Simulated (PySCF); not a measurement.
# CH₅B₃Cl₂: core binding energies at several levels of theory, part 3 of 4

PySCF 2.14.0. Atoms count from 0. The steps go on from the part before.

## Step 7: X-ray photoelectron lines: HF, X2C

Job settings and geometry (Å):

```
{"job": {"kind": "xps", "xc": "HF"}, "charge": 0, "multiplicity": 1}
B      1.460170    -0.043330    -0.002720
C     -0.006841    -0.267040    -0.481638
B     -0.582322     1.174712    -0.620222
B     -0.756392    -0.908307     0.732252
Cl    -0.788078    -0.247210     2.354227
Cl    -1.635531    -2.405749     0.461576
H      2.359029    -0.524146    -0.651304
H      1.711477     0.603019     0.982444
H     -0.101428    -0.884628    -1.381718
H     -1.005786     1.525976    -1.695842
H     -0.600406     1.939089     0.311050
```

With the program's defaults for keys left out, this is: delta-SCF UKS HF, pcX-2 on the ionised atom, pcseg-1 elsewhere, spin-free X2C.

Output:

```text
ground state, core basis on atom 0 (B), 148 functions
  cycle   1  E = -1036.25471227  |g| = 5.11e-01
  cycle   2  E = -1036.33972025  |g| = 2.49e-01
  cycle   3  E = -1036.35783730  |g| = 6.05e-02
  cycle   4  E = -1036.35961360  |g| = 1.15e-02
  cycle   5  E = -1036.35969076  |g| = 3.43e-03
  cycle   6  E = -1036.35970234  |g| = 1.25e-03
  cycle   7  E = -1036.35970375  |g| = 3.39e-04
  E(ground) = -1036.35970375 Eh
hole in B 1s of atom 0
  cycle   1  E = -1028.72543108  |g| = 1.14e+00
  cycle   2  E = -1028.98463636  |g| = 5.27e-01
  cycle   3  E = -1029.11676397  |g| = 1.40e-01
  cycle   4  E = -1029.12729204  |g| = 2.92e-02
  cycle   5  E = -1029.12823640  |g| = 1.56e-02
  cycle   6  E = -1029.12864536  |g| = 7.93e-03
  cycle   7  E = -1029.12880248  |g| = 3.64e-03
  cycle   8  E = -1029.12883647  |g| = 1.69e-03
  cycle   9  E = -1029.12884561  |g| = 1.04e-03
  cycle  10  E = -1029.12885028  |g| = 6.16e-04
  cycle  11  E = -1029.12885248  |g| = 3.38e-04
  E(ion) = -1029.12885248 Eh   <S^2> = 0.7867   hole on atom = 1.000   binding energy = 196.761 eV
ground state, core basis on atom 1 (C), 148 functions
  cycle   1  E = -1036.36773741  |g| = 2.53e-02
  cycle   2  E = -1036.36779587  |g| = 3.36e-03
  cycle   3  E = -1036.36779871  |g| = 1.50e-03
  cycle   4  E = -1036.36779938  |g| = 2.91e-04
  E(ground) = -1036.36779938 Eh
hole in C 1s of atom 1
  cycle   1  E = -1025.14847865  |g| = 1.51e+00
  cycle   2  E = -1025.49619817  |g| = 7.87e-01
  cycle   3  E = -1025.70675034  |g| = 1.09e-01
  cycle   4  E = -1025.71173967  |g| = 2.09e-02
  cycle   5  E = -1025.71214974  |g| = 1.28e-02
  cycle   6  E = -1025.71239252  |g| = 6.18e-03
  cycle   7  E = -1025.71247355  |g| = 1.52e-03
  cycle   8  E = -1025.71247775  |g| = 4.77e-04
  E(ion) = -1025.71247775 Eh   <S^2> = 0.7769   hole on atom = 1.000   binding energy = 289.946 eV
ground state, core basis on atom 3 (B), 148 functions
  cycle   1  E = -1036.36707455  |g| = 3.25e-02
  cycle   2  E = -1036.36726665  |g| = 9.25e-03
  cycle   3  E = -1036.36728780  |g| = 3.59e-03
  cycle   4  E = -1036.36729174  |g| = 4.91e-04
  E(ground) = -1036.36729174 Eh
hole in B 1s of atom 3
  cycle   1  E = -1028.63376821  |g| = 1.17e+00
  cycle   2  E = -1028.76010508  |g| = 8.02e-01
  cycle   3  E = -1029.03583121  |g| = 1.80e-01
  cycle   4  E = -1029.05273934  |g| = 2.34e-02
  cycle   5  E = -1029.05360349  |g| = 1.30e-02
  cycle   6  E = -1029.05404002  |g| = 6.56e-03
  cycle   7  E = -1029.05418291  |g| = 3.08e-03
  cycle   8  E = -1029.05421306  |g| = 1.57e-03
  cycle   9  E = -1029.05422165  |g| = 6.95e-04
  cycle  10  E = -1029.05422330  |g| = 2.67e-04
  E(ion) = -1029.05422330 Eh   <S^2> = 0.7950   hole on atom = 1.000   binding energy = 198.999 eV
ground state, core basis on atom 4 (Cl), 159 functions
  cycle   1  E = -1036.55234992  |g| = 1.16e-01
  cycle   2  E = -1036.55255369  |g| = 9.77e-03
  cycle   3  E = -1036.55256327  |g| = 2.49e-03
  cycle   4  E = -1036.55256458  |g| = 7.22e-04
  cycle   5  E = -1036.55256487  |g| = 2.81e-04
  E(ground) = -1036.55256487 Eh
hole in Cl 1s of atom 4
  cycle   1  E = -931.32987145  |g| = 5.42e+00
  cycle   2  E = -932.43028103  |g| = 1.14e+00
  cycle   3  E = -932.54285612  |g| = 1.03e-01
  cycle   4  E = -932.54491573  |g| = 1.45e-02
  cycle   5  E = -932.54500837  |g| = 3.85e-03
  cycle   6  E = -932.54502021  |g| = 1.43e-03
  cycle   7  E = -932.54502244  |g| = 5.13e-04
  cycle   8  E = -932.54502284  |g| = 1.82e-04
  E(ion) = -932.54502284 Eh   <S^2> = 0.7526   hole on atom = 1.000   binding energy = 2830.189 eV
hole in Cl 2p of atom 4
  cycle   1  E = -1028.50999125  |g| = 1.63e+00
  cycle   2  E = -1028.91117301  |g| = 5.51e-01
  cycle   3  E = -1028.95760120  |g| = 3.01e-02
  cycle   4  E = -1028.95814936  |g| = 1.12e-02
  cycle   5  E = -1028.95825343  |g| = 5.16e-03
  cycle   6  E = -1028.95828782  |g| = 2.13e-03
  cycle   7  E = -1028.95829465  |g| = 7.86e-04
  cycle   8  E = -1028.95829564  |g| = 2.85e-04
  E(ion) = -1028.95829564 Eh   <S^2> = 0.7580   hole on atom = 1.001   binding energy = 206.651 eV
  2p3/2 = 206.095 eV   2p1/2 = 207.701 eV
```

It took 24 s on 1 thread of Arm Neoverse V1, shared host; peak memory 0.55 GiB.

The holes in one table. −ε is the ground-state orbital energy:

| hole | stands for | environment | ΔSCF (eV; 2p as the shell's mean) | −ε (eV) | ⟨S²⟩ |
| --- | --- | --- | --- | --- | --- |
| B1s on B0 | B0, B2 | boron bonded to C, 2 H | 196.76 | 207.7 | 0.787 |
| C1s on C1 | C1 | sp3 CH bonded to 3 B | 289.95 | 305.3 | 0.777 |
| B1s on B3 | B3 | boron bonded to C, 2 Cl | 199.00 | 210.4 | 0.795 |
| Cl1s on Cl4 | Cl4, Cl5 | chlorine bonded to B | 2830.19 | 2863.3 | 0.753 |
| Cl2p on Cl4 | Cl4, Cl5 | chlorine bonded to B | 206.63 | 218.8 | 0.758 |

Each hole run stands for the others of its class of like atoms.

With the spin-orbit splitting: Cl4 2p3/2 206.10, 2p1/2 207.70 eV. The table gives each 2p level as the mean over the whole 2p shell (two parts 2p3/2, one part 2p1/2), which differs a little from the single hole in the log.

## Step 8: X-ray photoelectron lines: SCAN, X2C

Settings changed since step 7:

```diff
@@ -1,2 +1,2 @@
-{"job": {"kind": "xps", "xc": "HF"}, "charge": 0, "multiplicity": 1}
+{"job": {"kind": "xps", "basis": "pcX-1"}, "charge": 0, "multiplicity": 1}
 B      1.460170    -0.043330    -0.002720
```

Method: delta-SCF UKS SCAN, pcX-1 on the ionised atom, pcseg-1 elsewhere, spin-free X2C.

Output:

```text
ground state, core basis on atom 0 (B), 127 functions
  cycle   1  E = -1038.58156896  |g| = 4.33e-01
  cycle   2  E = -1038.54574423  |g| = 5.55e-01
  cycle   3  E = -1038.63315190  |g| = 6.82e-02
  cycle   4  E = -1038.63447670  |g| = 2.13e-02
  cycle   5  E = -1038.63459839  |g| = 9.35e-03
  cycle   6  E = -1038.63461943  |g| = 2.75e-03
  cycle   7  E = -1038.63462246  |g| = 5.98e-04
  cycle   8  E = -1038.63462353  |g| = 1.75e-04
  E(ground) = -1038.64850923 Eh
hole in B 1s of atom 0
  cycle   1  E = -1030.99616230  |g| = 1.15e+00
  cycle   2  E = -1028.82818251  |g| = 1.98e+00
  cycle   3  E = -1031.20564347  |g| = 5.18e-01
  cycle   4  E = -1031.38945679  |g| = 1.94e-01
  cycle   5  E = -1031.40437656  |g| = 1.25e-01
  cycle   6  E = -1031.41442079  |g| = 3.52e-02
  cycle   7  E = -1031.41500558  |g| = 2.77e-02
  cycle   8  E = -1031.41557820  |g| = 9.64e-03
  cycle   9  E = -1031.41573593  |g| = 6.03e-03
  cycle  10  E = -1031.41582771  |g| = 4.88e-03
  cycle  11  E = -1031.41584567  |g| = 2.97e-03
  cycle  12  E = -1031.41585462  |g| = 1.19e-03
  cycle  13  E = -1031.41585624  |g| = 3.35e-04
  E(ion) = -1031.42935949 Eh   <S^2> = 0.9148   hole on atom = 1.000   binding energy = 196.443 eV
ground state, core basis on atom 1 (C), 127 functions
  cycle   1  E = -1038.63529088  |g| = 2.96e-02
  cycle   2  E = -1038.63511714  |g| = 3.66e-02
  cycle   3  E = -1038.63544477  |g| = 5.27e-03
  cycle   4  E = -1038.63544999  |g| = 3.52e-03
  cycle   5  E = -1038.63545213  |g| = 4.91e-04
  E(ground) = -1038.64860984 Eh
hole in C 1s of atom 1
  cycle   1  E = -1027.39021737  |g| = 1.52e+00
  cycle   2  E = -1026.57214566  |g| = 1.88e+00
  cycle   3  E = -1027.87443605  |g| = 4.18e-01
  cycle   4  E = -1027.92025548  |g| = 2.78e-01
  cycle   5  E = -1027.96421757  |g| = 5.35e-02
  cycle   6  E = -1027.96560523  |g| = 8.09e-03
  cycle   7  E = -1027.96564330  |g| = 3.04e-03
  cycle   8  E = -1027.96564779  |g| = 1.54e-03
  cycle   9  E = -1027.96565064  |g| = 6.85e-04
  cycle  10  E = -1027.96565020  |g| = 1.80e-04
  E(ion) = -1027.97598725 Eh   <S^2> = 0.7651   hole on atom = 1.000   binding energy = 290.417 eV
ground state, core basis on atom 3 (B), 127 functions
  cycle   1  E = -1038.63271961  |g| = 3.85e-02
  cycle   2  E = -1038.63212635  |g| = 5.63e-02
  cycle   3  E = -1038.63301512  |g| = 6.89e-03
  cycle   4  E = -1038.63302169  |g| = 4.05e-03
  cycle   5  E = -1038.63302743  |g| = 3.84e-04
  E(ground) = -1038.64771470 Eh
hole in B 1s of atom 3
  cycle   1  E = -1030.91059153  |g| = 1.18e+00
  cycle   2  E = -1028.55482326  |g| = 2.26e+00
  cycle   3  E = -1031.24247368  |g| = 3.79e-01
  cycle   4  E = -1031.30434025  |g| = 2.27e-01
  cycle   5  E = -1031.33101075  |g| = 1.23e-01
  cycle   6  E = -1031.34100543  |g| = 2.24e-02
  cycle   7  E = -1031.34144350  |g| = 8.44e-03
  cycle   8  E = -1031.34150892  |g| = 5.02e-03
  cycle   9  E = -1031.34153197  |g| = 4.48e-03
  cycle  10  E = -1031.34154308  |g| = 8.38e-03
  cycle  11  E = -1031.34154512  |g| = 4.71e-03
  cycle  12  E = -1031.34154398  |g| = 8.39e-04
  cycle  13  E = -1031.34154505  |g| = 5.34e-04
  cycle  14  E = -1031.34154475  |g| = 5.19e-04
  cycle  15  E = -1031.34154477  |g| = 4.09e-04
  E(ion) = -1031.35246169 Eh   <S^2> = 0.8133   hole on atom = 0.996   binding energy = 198.514 eV
ground state, core basis on atom 4 (Cl), 139 functions
  cycle   1  E = -1038.81775468  |g| = 3.13e-01
  cycle   2  E = -1038.81791014  |g| = 2.62e-02
  cycle   3  E = -1038.81790417  |g| = 1.15e-02
  cycle   4  E = -1038.81791312  |g| = 9.83e-03
  cycle   5  E = -1038.81793708  |g| = 8.99e-04
  cycle   6  E = -1038.81793854  |g| = 3.04e-04
  E(ground) = -1038.81480212 Eh
hole in Cl 1s of atom 4
  cycle   1  E = -933.59771139  |g| = 5.47e+00
  cycle   2  E = -934.10998258  |g| = 2.11e+00
  cycle   3  E = -934.55180662  |g| = 7.44e-01
  cycle   4  E = -934.76677308  |g| = 3.46e-01
  cycle   5  E = -934.83171053  |g| = 1.22e-01
  cycle   6  E = -934.83917155  |g| = 3.61e-02
  cycle   7  E = -934.83969705  |g| = 1.84e-02
  cycle   8  E = -934.83987462  |g| = 4.43e-03
  cycle   9  E = -934.83988413  |g| = 1.50e-03
  cycle  10  E = -934.83988796  |g| = 4.00e-04
  E(ion) = -934.84491605 Eh   <S^2> = 0.7521   hole on atom = 1.000   binding energy = 2829.165 eV
hole in Cl 2p of atom 4
  cycle   1  E = -1030.73179609  |g| = 1.71e+00
  cycle   2  E = -1030.74602340  |g| = 1.22e+00
  cycle   3  E = -1031.11790412  |g| = 3.36e-01
  cycle   4  E = -1031.17584811  |g| = 1.69e-01
  cycle   5  E = -1031.19167861  |g| = 4.04e-02
  cycle   6  E = -1031.19246229  |g| = 1.39e-02
  cycle   7  E = -1031.19256193  |g| = 4.18e-03
  cycle   8  E = -1031.19257067  |g| = 1.64e-03
  cycle   9  E = -1031.19257304  |g| = 4.38e-04
  E(ion) = -1031.19818395 Eh   <S^2> = 0.7515   hole on atom = 1.001   binding energy = 207.259 eV
  2p3/2 = 206.657 eV   2p1/2 = 208.300 eV
```

It took 29 s on 1 thread of Arm Neoverse V1, shared host; peak memory 0.55 GiB.

The holes in one table. −ε is the ground-state orbital energy:

```csv
hole,stands for,environment,ΔSCF (eV; 2p as the shell's mean),−ε (eV),⟨S²⟩
B1s on B0,"B0, B2","boron bonded to C, 2 H",196.44 (doubtful),180.9,0.915
C1s on C1,C1,sp3 CH bonded to 3 B,290.42,273.6,0.765
B1s on B3,B3,"boron bonded to C, 2 Cl",198.51,183.2,0.813
Cl1s on Cl4,"Cl4, Cl5",chlorine bonded to B,2829.16,2764.2,0.752
Cl2p on Cl4,"Cl4, Cl5",chlorine bonded to B,207.20,194.0,0.751
```

Each hole run stands for the others of its class of like atoms.

Doubtful: the ion did not converge, its hole moved, or its ⟨S²⟩ is well above 0.75.

With the spin-orbit splitting: Cl4 2p3/2 206.66, 2p1/2 208.30 eV. The table gives each 2p level as the mean over the whole 2p shell (two parts 2p3/2, one part 2p1/2), which differs a little from the single hole in the log.

## Step 9: Core-electron binding energies: SCAN, X2C

Settings changed since step 8:

```diff
@@ -1,2 +1,2 @@
-{"job": {"kind": "xps", "basis": "pcX-1"}, "charge": 0, "multiplicity": 1}
+{"job": {"kind": "xps", "basis": "def2-TZVP"}, "charge": 0, "multiplicity": 1}
 B      1.460170    -0.043330    -0.002720
```

Method: delta-SCF UKS SCAN, def2-TZVP on the ionised atom, pcseg-1 elsewhere, spin-free X2C.

Output:

```text
ground state, core basis on atom 0 (B), 134 functions
  cycle   1  E = -1038.59260570  |g| = 4.39e-01
  cycle   2  E = -1038.55529199  |g| = 5.62e-01
  cycle   3  E = -1038.64514703  |g| = 7.16e-02
  cycle   4  E = -1038.64662913  |g| = 2.20e-02
  cycle   5  E = -1038.64676197  |g| = 9.41e-03
  cycle   6  E = -1038.64678057  |g| = 3.00e-03
  cycle   7  E = -1038.64678666  |g| = 6.94e-04
  cycle   8  E = -1038.64678761  |g| = 1.99e-04
  E(ground) = -1038.66062083 Eh
hole in B 1s of atom 0
  cycle   1  E = -1031.00473504  |g| = 1.13e+00
  cycle   2  E = -1028.89498110  |g| = 1.83e+00
  cycle   3  E = -1031.15569500  |g| = 5.72e-01
  cycle   4  E = -1031.39836250  |g| = 1.40e-01
  cycle   5  E = -1031.39596400  |g| = 1.57e-01
  cycle   6  E = -1031.41136589  |g| = 3.24e-02
  cycle   7  E = -1031.41197578  |g| = 2.06e-02
  cycle   8  E = -1031.41236822  |g| = 8.70e-03
  cycle   9  E = -1031.41258709  |g| = 6.18e-03
  cycle  10  E = -1031.41266846  |g| = 4.59e-03
  cycle  11  E = -1031.41268967  |g| = 2.57e-03
  cycle  12  E = -1031.41269687  |g| = 1.38e-03
  cycle  13  E = -1031.41269877  |g| = 3.83e-04
  E(ion) = -1031.42676907 Eh   <S^2> = 0.8931   hole on atom = 1.000   binding energy = 196.843 eV
ground state, core basis on atom 1 (C), 134 functions
  cycle   1  E = -1038.65380396  |g| = 1.69e-02
  cycle   2  E = -1038.65373557  |g| = 2.20e-02
  cycle   3  E = -1038.65388143  |g| = 1.79e-03
  cycle   4  E = -1038.65388103  |g| = 7.40e-04
  cycle   5  E = -1038.65388249  |g| = 1.83e-04
  E(ground) = -1038.66737484 Eh
hole in C 1s of atom 1
  cycle   1  E = -1027.40782119  |g| = 1.48e+00
  cycle   2  E = -1026.59314472  |g| = 1.77e+00
  cycle   3  E = -1027.85586589  |g| = 4.58e-01
  cycle   4  E = -1027.92637327  |g| = 2.75e-01
  cycle   5  E = -1027.96909834  |g| = 5.10e-02
  cycle   6  E = -1027.97038086  |g| = 9.28e-03
  cycle   7  E = -1027.97043195  |g| = 3.17e-03
  cycle   8  E = -1027.97043599  |g| = 1.80e-03
  cycle   9  E = -1027.97044025  |g| = 7.10e-04
  cycle  10  E = -1027.97044032  |g| = 2.08e-04
  E(ion) = -1027.98083226 Eh   <S^2> = 0.7647   hole on atom = 1.000   binding energy = 290.796 eV
ground state, core basis on atom 3 (B), 134 functions
  cycle   1  E = -1038.65234482  |g| = 5.73e-02
  cycle   2  E = -1038.65012110  |g| = 1.04e-01
  cycle   3  E = -1038.65325645  |g| = 4.28e-03
  cycle   4  E = -1038.65325859  |g| = 2.60e-03
  cycle   5  E = -1038.65325931  |g| = 5.10e-04
  cycle   6  E = -1038.65326143  |g| = 1.38e-04
  E(ground) = -1038.66765943 Eh
hole in B 1s of atom 3
  cycle   1  E = -1030.93121911  |g| = 1.16e+00
  cycle   2  E = -1028.58334350  |g| = 2.16e+00
  cycle   3  E = -1031.21325686  |g| = 4.54e-01
  cycle   4  E = -1031.33287199  |g| = 1.59e-01
  cycle   5  E = -1031.34298511  |g| = 9.67e-02
  cycle   6  E = -1031.34874029  |g| = 2.59e-02
  cycle   7  E = -1031.34932098  |g| = 6.76e-03
  cycle   8  E = -1031.34940829  |g| = 4.25e-03
  cycle   9  E = -1031.34944717  |g| = 2.85e-03
  cycle  10  E = -1031.34945537  |g| = 1.45e-03
  cycle  11  E = -1031.34945674  |g| = 6.08e-04
  cycle  12  E = -1031.34945728  |g| = 2.11e-04
  E(ion) = -1031.36069522 Eh   <S^2> = 0.8045   hole on atom = 1.000   binding energy = 198.833 eV
ground state, core basis on atom 4 (Cl), 136 functions
  cycle   1  E = -1038.66595055  |g| = 4.37e-02
  cycle   2  E = -1038.66602633  |g| = 2.75e-02
  cycle   3  E = -1038.66618008  |g| = 5.39e-03
  cycle   4  E = -1038.66618970  |g| = 1.54e-03
  cycle   5  E = -1038.66618941  |g| = 2.39e-04
  E(ground) = -1038.66187138 Eh
hole in Cl 1s of atom 4
  cycle   1  E = -933.43828117  |g| = 3.72e+00
  cycle   2  E = -933.51209425  |g| = 1.85e+00
  cycle   3  E = -934.15182755  |g| = 7.68e-01
  cycle   4  E = -934.49820674  |g| = 2.43e-01
  cycle   5  E = -934.52473101  |g| = 1.26e-01
  cycle   6  E = -934.53333403  |g| = 2.79e-02
  cycle   7  E = -934.53372065  |g| = 9.78e-03
  cycle   8  E = -934.53376491  |g| = 3.16e-03
  cycle   9  E = -934.53376935  |g| = 9.68e-04
  cycle  10  E = -934.53377073  |g| = 3.25e-04
  E(ion) = -934.54061164 Eh   <S^2> = 0.7518   hole on atom = 1.000   binding energy = 2833.284 eV
hole in Cl 2p of atom 4
  cycle   1  E = -1030.57251172  |g| = 1.62e+00
  cycle   2  E = -1030.31454537  |g| = 1.31e+00
  cycle   3  E = -1030.89515756  |g| = 4.31e-01
  cycle   4  E = -1031.00358839  |g| = 1.92e-01
  cycle   5  E = -1031.02263200  |g| = 6.47e-02
  cycle   6  E = -1031.02463803  |g| = 2.05e-02
  cycle   7  E = -1031.02485414  |g| = 5.35e-03
  cycle   8  E = -1031.02486505  |g| = 2.26e-03
  cycle   9  E = -1031.02486822  |g| = 6.25e-04
  cycle  10  E = -1031.02486878  |g| = 2.13e-04
  E(ion) = -1031.02960706 Eh   <S^2> = 0.7513   hole on atom = 1.001   binding energy = 207.684 eV
  2p3/2 = 207.099 eV   2p1/2 = 208.720 eV
```

Wall time 32 s (1 thread of Arm Neoverse V1, shared host); peak memory 0.55 GiB.

Binding energies by hole, beside the orbital energy of the ground state; the difference holds orbital relaxation and, for a density functional, its self-interaction error:

| hole | stands for | environment | ΔSCF (eV; 2p as the shell's mean) | −ε (eV) | ⟨S²⟩ |
| --- | --- | --- | --- | --- | --- |
| B1s on B0 | B0, B2 | boron bonded to C, 2 H | 196.84 (doubtful) | 181.0 | 0.893 |
| C1s on C1 | C1 | sp3 CH bonded to 3 B | 290.80 | 273.6 | 0.765 |
| B1s on B3 | B3 | boron bonded to C, 2 Cl | 198.83 | 183.2 | 0.805 |
| Cl1s on Cl4 | Cl4, Cl5 | chlorine bonded to B | 2833.28 | 2764.9 | 0.752 |
| Cl2p on Cl4 | Cl4, Cl5 | chlorine bonded to B | 207.64 | 194.2 | 0.751 |

Each hole run stands for the others of its class of like atoms.

Doubtful: the ion did not converge, its hole moved, or its ⟨S²⟩ is well above 0.75.

With the spin-orbit splitting: Cl4 2p3/2 207.10, 2p1/2 208.72 eV. The table gives each 2p level as the mean over the whole 2p shell (two parts 2p3/2, one part 2p1/2), which differs a little from the single hole in the log.

(Part 3 of 4 ends here.)
